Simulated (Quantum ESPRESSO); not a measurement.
# Al5WO4 (I4mm) in Quantum ESPRESSO: single point with PBE+D3(BJ)

Aim: the single point of Al5WO4 with PBE+D3(BJ).

Program: Quantum ESPRESSO 7.5. These are calculated values, not measurements. Logs are shortened: lines on timing, memory, paths and dates and some standing lists are left out, and cuts for length are marked.

## (1) Starting point

The structure is tetragonal, space group I4mm (No. 107). Conventional cell: a = 6.164 Å, b = 6.164 Å, c = 8.254 Å, α = 90.00°, β = 90.00°, γ = 90.00°. Al (site symmetry m) is surrounded by 1 O at 1.72 Å. Al (site symmetry 4mm) has 8 O at 3.16 to 3.47 Å and 1 W at 3.17 Å and 12 Al at 3.36 to 3.57 Å as nearest neighbours. W (site symmetry 4mm) is surrounded by 5 Al at 2.95 to 3.17 Å and 8 O at 3.09 to 3.15 Å. O (site symmetry 2mm) is surrounded by 1 O at 0.89 Å. Around O (site symmetry 2mm) lie 1 O at 0.89 Å.

The cell was built by a generator and needn't be a form met in nature.

## (2) Single point, PBE+D3(BJ)

File run.py:

```python
import numpy as np
from ase.calculators.espresso import Espresso, EspressoProfile
from ase.io import read

atoms = read('POSCAR')

input_data = {
    'control': {'calculation': 'scf', 'prefix': 'pwscf', 'outdir': './tmp', 'tprnfor': True, 'tstress': True, 'disk_io': 'nowf'},
    'system': {'ecutwfc': 55.0, 'ecutrho': 440.0, 'nbnd': 36, 'occupations': 'smearing', 'smearing': 'fd', 'degauss': 0.00367493, 'vdw_corr': 'grimme-d3', 'dftd3_version': 4},
    'electrons': {'conv_thr': 2e-09, 'electron_maxstep': 120, 'mixing_beta': 0.5, 'mixing_mode': 'local-TF'},
}
pseudopotentials = {'Al': 'Al.pbe-n-kjpaw_psl.1.0.0.UPF', 'W': 'W_pbe_v1.2.uspp.F.UPF', 'O': 'O.pbe-n-kjpaw_psl.0.1.UPF'}
profile = EspressoProfile(command='pw.x', pseudo_dir='pseudo')
dft = Espresso(profile=profile, input_data=input_data, pseudopotentials=pseudopotentials, kpts=(6, 6, 6), koffset=(0, 0, 0))
atoms.calc = dft

print(f'energy {atoms.get_potential_energy():.8f} eV')
print('forces (eV/A)')
print(np.round(atoms.get_forces(), 6))
print('stress (eV/A^3, Voigt)')
print(np.round(atoms.get_stress(), 8))
print(f'Fermi level {dft.get_fermi_level():.4f} eV')
```

File POSCAR:

```
Al5WO4
1.0
   -3.0821453700      3.0821453700      4.1268565700
    3.0821453700     -3.0821453700      4.1268565700
    3.0821453700      3.0821453700     -4.1268565700
Al W O
5 1 4
Direct
    0.0674009900      0.7646931000      0.6972921100
    0.0674009900      0.3701088800      0.3027078900
    0.7646931000      0.0674009900      0.6972921100
    0.3701088800      0.0674009900      0.3027078900
    0.7282918700      0.7282918700      0.0000000000
    0.3437683500      0.3437683500      0.0000000000
    0.9204757900      0.4204757900      0.5000000000
    0.4204757900      0.9204757900      0.5000000000
    0.3130330500      0.8130330500      0.5000000000
    0.8130330500      0.3130330500      0.5000000000
```

Potentials or basis: SSSP 1.3 efficiency PBE.

The run is started by

```console
$ OMP_NUM_THREADS=1 python run.py
```

What it wrote:

```text
energy -7078.31748029 eV
forces (eV/A)
[[  5.221942   0.         3.863615]
 [ -5.221942   0.         3.863615]
 [  0.         5.221942   3.863615]
 [  0.        -5.221942   3.863615]
 [  0.         0.        -0.572844]
 [  0.         0.        -0.894825]
 [ -0.         0.        89.736371]
 [ -0.         0.        89.736371]
 [  0.         0.       -96.729767]
 [  0.         0.       -96.729767]]
stress (eV/A^3, Voigt)
[-0.05248556 -0.05248556 -1.14846735 -0.         -0.         -0.        ]
Fermi level 7.7201 eV
```

espresso.pwi:

```text
&CONTROL
   calculation      = 'scf'
   tstress          = .true.
   tprnfor          = .true.
   outdir           = './tmp'
   prefix           = 'pwscf'
   disk_io          = 'nowf'
   pseudo_dir       = 'pseudo'
/
&SYSTEM
   nbnd             = 36
   ecutwfc          = 55.0
   ecutrho          = 440.0
   occupations      = 'smearing'
   degauss          = 0.00367493
   smearing         = 'fd'
   vdw_corr         = 'grimme-d3'
   dftd3_version    = 4
   ntyp             = 3
   nat              = 10
   ibrav            = 0
/
&ELECTRONS
   electron_maxstep = 120
   conv_thr         = 2e-09
   mixing_mode      = 'local-TF'
   mixing_beta      = 0.5
/
&IONS
/
&CELL
/
&FCP
/
&RISM
/
ATOMIC_SPECIES
Al 26.9815385 Al.pbe-n-kjpaw_psl.1.0.0.UPF
W 183.84 W_pbe_v1.2.uspp.F.UPF
O 15.999 O.pbe-n-kjpaw_psl.0.1.UPF

K_POINTS automatic
6 6 6  0 0 0

CELL_PARAMETERS angstrom
-3.08214537000000 3.08214537000000 4.12685657000000
3.08214537000000 -3.08214537000000 4.12685657000000
3.08214537000000 3.08214537000000 -4.12685657000000

ATOMIC_POSITIONS angstrom
Al 4.2983112967 0.0000000000 0.5563084368  
Al 1.8659794433 -0.0000000000 0.5563084368  
Al 0.0000000000 4.2983112967 0.5563084368  
Al -0.0000000000 1.8659794433 0.5563084368  
Al 0.0000000000 -0.0000000000 6.0111121772  
W 0.0000000000 -0.0000000000 2.8373653475  
O 0.0000000000 3.0821453700 3.4704865530  
O 3.0821453700 0.0000000000 3.4704865530  
O 3.0821453700 -0.0000000000 2.5836849980  
O -0.0000000000 3.0821453700 2.5836849980
```

espresso.pwo:

```text
This program is part of the open-source Quantum ESPRESSO suite
     for quantum simulation of materials; please cite
         "P. Giannozzi et al., J. Phys.:Condens. Matter 21 395502 (2009);
         "P. Giannozzi et al., J. Phys.:Condens. Matter 29 465901 (2017);
         "P. Giannozzi et al., J. Chem. Phys. 152 154105 (2020);
     in publications or presentations arising from this work. More details at

Warning: card &CELL ignored
Warning: card &FCP ignored
Warning: card &RISM ignored

     file Al.pbe-n-kjpaw_psl.1.0.0.UPF: wavefunction(s)  3S 3P renormalized
     file O.pbe-n-kjpaw_psl.0.1.UPF: wavefunction(s)  2P renormalized
     Message from routine setup:
     using ibrav=0 with symmetry is DISCOURAGED, use correct ibrav instead

     G-vector sticks info
     --------------------
     sticks:   dense  smooth     PW     G-vecs:    dense   smooth      PW
     Sum        4487    2239    693               164877    58261   10137

     Using Slab Decomposition

     bravais-lattice index     =            0
     lattice parameter (alat)  =      11.3431  a.u.
     unit-cell volume          =    1058.2352 (a.u.)^3
     number of atoms/cell      =           10
     number of atomic types    =            3
     number of electrons       =        53.00
     number of Kohn-Sham states=           36
     kinetic-energy cutoff     =      55.0000  Ry
     charge density cutoff     =     440.0000  Ry
     scf convergence threshold =      2.0E-09
     mixing beta               =       0.5000
     number of iterations used =            8  local-TF  mixing
     Exchange-correlation= SLA  PW   PBX  PBC
                           (   1   4   3   4   0   0   0)

     celldm(1)=  11.343109  celldm(2)=   0.000000  celldm(3)=   0.000000
     celldm(4)=   0.000000  celldm(5)=   0.000000  celldm(6)=   0.000000

     crystal axes: (cart. coord. in units of alat)
               a(1) = (  -0.513476   0.513476   0.687521 )
               a(2) = (   0.513476  -0.513476   0.687521 )
               a(3) = (   0.513476   0.513476  -0.687521 )

     reciprocal axes: (cart. coord. in units 2 pi/alat)
               b(1) = (  0.000000  0.973756  0.727250 )
               b(2) = (  0.973756  0.000000  0.727250 )
               b(3) = (  0.973756  0.973756  0.000000 )

     PseudoPot. # 1 for Al read from file:
     Al.pbe-n-kjpaw_psl.1.0.0.UPF
     Pseudo is Projector augmented-wave + core cor, Zval =  3.0
     Generated using "atomic" code by A. Dal Corso  v.5.1
     Shape of augmentation charge: PSQ
     Using radial grid of 1135 points,  6 beta functions with:
                l(1) =   0
                l(2) =   0
                l(3) =   1
                l(4) =   1
                l(5) =   2
                l(6) =   2
     Q(r) pseudized with 0 coefficients

     PseudoPot. # 2 for W  read from file:
     W_pbe_v1.2.uspp.F.UPF
     Pseudo is Ultrasoft + core correction, Zval = 14.0
     Generated by new atomic code, or converted to UPF format
     Using radial grid of  923 points,  8 beta functions with:
                l(1) =   0
                l(2) =   0
                l(3) =   0
                l(4) =   1
                l(5) =   1
                l(6) =   2
                l(7) =   2
                l(8) =   3
     Q(r) pseudized with  6 coefficients,  rinner =    1.350   1.350   1.350
                                                       1.350   1.350   1.350
[... 31 lines left out ...]
         8        O      tau(   8) = (   0.5134757   0.0000000   0.5781721  )
         9        O      tau(   9) = (   0.5134757  -0.0000000   0.4304337  )
        10        O      tau(  10) = (  -0.0000000   0.5134757   0.4304337  )

     --------------------------------------------
     DFT-D3 Dispersion Correction (3-body terms):
     --------------------------------------------
       Reference C6 values for interpolation:

         atom   Coordination number   C6
         O          0.000            31.01
         O          0.993            25.63
         O          1.989            20.74
         Al         0.000          1081.08
         Al         0.965           875.51
         Al         1.931           513.50
         Al         2.915           307.19
         W          0.000          1628.72
         W          1.929          1086.81
         W         10.915           796.19

       Values used:

         atom   Coordination number  R0_AB[au]  C6      C8
         Al         5.946            3.789    307.19  29441.29
         Al         5.946            3.789    307.19  29441.29
         Al         5.946            3.789    307.19  29441.29
         Al         5.946            3.789    307.19  29441.29
         Al         1.869            3.789    521.94  50023.17
         W          4.322            3.766   1086.81 175062.26
         O          3.125            2.345     20.74    418.58
         O          3.125            2.345     20.74    418.58
         O          2.813            2.345     20.74    418.58
         O          2.813            2.345     20.74    418.58

         Molecular C6 ( Ry / a.u.^6 ) =     20165.84

     number of k points=    30  Fermi-Dirac smearing, width (Ry)=  0.0037
                       cart. coord. in units 2pi/alat
        k(    1) = (   0.0000000   0.0000000   0.0000000), wk =   0.0092593
        k(    2) = (   0.1622927   0.1622927   0.0000000), wk =   0.0370370
        k(    3) = (   0.3245853   0.3245853   0.0000000), wk =   0.0370370
        k(    4) = (  -0.4868780  -0.4868780   0.0000000), wk =   0.0185185
        k(    5) = (   0.1622927   0.0000000   0.1212084), wk =   0.0740741
        k(    6) = (   0.3245853   0.1622927   0.1212084), wk =   0.1481481
[... 22 lines left out ...]
        k(   29) = (  -0.8114633  -0.1622927  -0.0000000), wk =   0.0370370
        k(   30) = (  -0.9737560  -0.9737560  -0.7272502), wk =   0.0092593

     Dense  grid:   164877 G-vectors     FFT dimensions: (  75,  75,  75)

     Smooth grid:    58261 G-vectors     FFT dimensions: (  54,  54,  54)

     Initial potential from superposition of free atoms

     starting charge      52.8882, renormalised to      53.0000

     negative rho (up, down):  6.363E-02 0.000E+00
     Starting wfcs are   49 randomized atomic wfcs

     Self-consistent Calculation

     iteration #  1     ecut=    55.00 Ry     beta= 0.50
     Davidson diagonalization with overlap
     ethr =  1.00E-02,  avg # of iterations =  3.2

     negative rho (up, down):  6.342E-02 0.000E+00
[... 103 lines left out ...]
     iteration # 13     ecut=    55.00 Ry     beta= 0.50
     Davidson diagonalization with overlap
     ethr =  6.30E-12,  avg # of iterations =  2.1

     negative rho (up, down):  6.691E-02 0.000E+00

     End of self-consistent calculation

          k = 0.0000 0.0000 0.0000 (  7279 PWs)   bands (ev):

   -66.4375 -31.7078 -31.7041 -30.6883 -30.5285 -30.5285 -10.8080 -10.6280
    -8.2606  -8.2606  -7.7864  -7.7864  -5.6787  -5.0033   0.7060   3.1060
     3.1060   4.5725   5.5858   6.0230   6.4870   6.4870   6.7779   7.0390
     7.2426   7.2426   7.6167   8.1100   8.1100   8.1315   8.9930   8.9930
     9.5337   9.5715   9.5715   9.8108
[... 67 lines left out ...]
   -66.4375 -31.7075 -31.7067 -30.6884 -30.5269 -30.5269 -10.7829 -10.6620
    -8.3013  -8.2351  -7.8316  -7.7784  -5.4208  -5.1894   1.0206   2.5185
     3.7850   4.0194   5.0550   5.7715   5.8652   6.2863   6.4815   7.2606
     7.3506   7.5359   7.6960   7.9816   8.1266   8.4933   8.8822   9.7468
    10.0206  10.2540  11.5249  11.8531

          k = 0.1623-0.1623 0.2424 (  7295 PWs)   bands (ev):

   -66.4375 -31.7074 -31.7053 -30.6883 -30.5279 -30.5279 -10.7618 -10.6823
    -8.2749  -8.2529  -7.8026  -7.7845  -5.5105  -5.1392   0.8780   2.8051
     3.3656   4.2570   5.3523   6.0754   6.2816   6.5325   6.5639   6.6618
     7.3909   7.4511   7.6921   7.9489   7.9890   8.3464   8.6546   8.9732
     9.7138  10.0033  10.7666  11.3375
[... 147 lines left out ...]
   -66.4375 -31.7064 -31.7051 -30.6884 -30.5285 -30.5285 -10.8527 -10.5912
    -8.2708  -8.2708  -7.7866  -7.7866  -5.5066  -5.1037   1.2155   2.9688
     3.8516   3.8516   4.5236   5.2716   5.2716   6.0540   6.0540   7.0872
     7.3256   7.6034   7.8508   8.0899   8.0899   8.1789   8.6200  11.1397
    11.1397  11.2274  11.2274  12.3078

     the Fermi energy is     7.7201 ev

!    total energy              =    -520.24678460 Ry
     estimated scf accuracy    <          1.4E-10 Ry
     smearing contrib. (-TS)   =      -0.00551661 Ry
     internal energy E=F+TS    =    -520.24126799 Ry

     The total energy is F=E-TS. E is the sum of the following terms:
     one-electron contribution =    -192.66988094 Ry
     hartree contribution      =     116.98107472 Ry
     xc contribution           =     -84.87412315 Ry
     ewald contribution        =    -148.08324951 Ry
     DFT-D3 Dispersion         =      -0.16829799 Ry
     one-center paw contrib.   =    -211.42679112 Ry

     convergence has been achieved in  13 iterations

     negative rho (up, down):  6.691E-02 0.000E+00

     Forces acting on atoms (cartesian axes, Ry/au):

     atom    1 type  1   force =     0.20310124    0.00000000    0.15027071
     atom    2 type  1   force =    -0.20310124    0.00000000    0.15027071
     atom    3 type  1   force =     0.00000000    0.20310124    0.15027071
     atom    4 type  1   force =     0.00000000   -0.20310124    0.15027071
     atom    5 type  1   force =     0.00000000    0.00000000   -0.02228009
     atom    6 type  2   force =     0.00000000    0.00000000   -0.03480316
     atom    7 type  3   force =    -0.00000000    0.00000000    3.49018945
     atom    8 type  3   force =    -0.00000000    0.00000000    3.49018945
     atom    9 type  3   force =     0.00000000    0.00000000   -3.76218926
     atom   10 type  3   force =     0.00000000    0.00000000   -3.76218926

     Total force =     7.275164     Total SCF correction =     0.000022

     Computing stress (Cartesian axis) and pressure

     negative rho (up, down):  6.691E-02 0.000E+00
          total   stress  (Ry/bohr**3)                   (kbar)     P=      669.41
   0.00057164   0.00000000   0.00000000           84.09        0.00        0.00
   0.00000000   0.00057164   0.00000000            0.00       84.09        0.00
  -0.00000000   0.00000000   0.01250839           -0.00        0.00     1840.05

=------------------------------------------------------------------------------=
   JOB DONE.
=------------------------------------------------------------------------------=
```

Wall time 3.8 min (1 thread of AMD EPYC 7R43 (Zen 3), shared host); peak memory 1.2 GiB.

What came out:

| Item | Value |
| --- | --- |
| Free energy | -7078.3181 eV |
| Pressure | 66.9 GPa |
| Largest force | 96.730 eV/Å |
| Band gap on the k mesh | none (metal or under the smearing width) |

Forces on the atoms (eV/Å):
```
Al    5.222   0.000   3.864
Al   -5.222   0.000   3.864
Al    0.000   5.222   3.864
Al    0.000  -5.222   3.864
Al    0.000   0.000  -0.573
W     0.000   0.000  -0.895
O     0.000   0.000  89.736
O     0.000   0.000  89.736
O     0.000   0.000 -96.730
O     0.000   0.000 -96.730
```

Caveat: the pressure on the cell as given is tens of GPa; an odd number of electrons without spin polarisation forces a metal; a magnetic or distorted state may lie lower; pairwise dispersion overbinds metals, which lowers pressure and volume. Spin-orbit coupling is left out, which matters for the levels of W.

## (3) The reference run

An earlier run on the cell as given: functional PBE; potentials or basis SSSP 1.3 efficiency PBE; cutoff 748 eV; density cutoff 5987 eV; k mesh 6 × 6 × 6; occupations fermi-dirac, width 0.05 eV; no spin polarisation.

- Pressure: 68.7 GPa
- Largest force: 96.730 eV/Å
- Band gap on the k mesh: none (metal or under the smearing width)
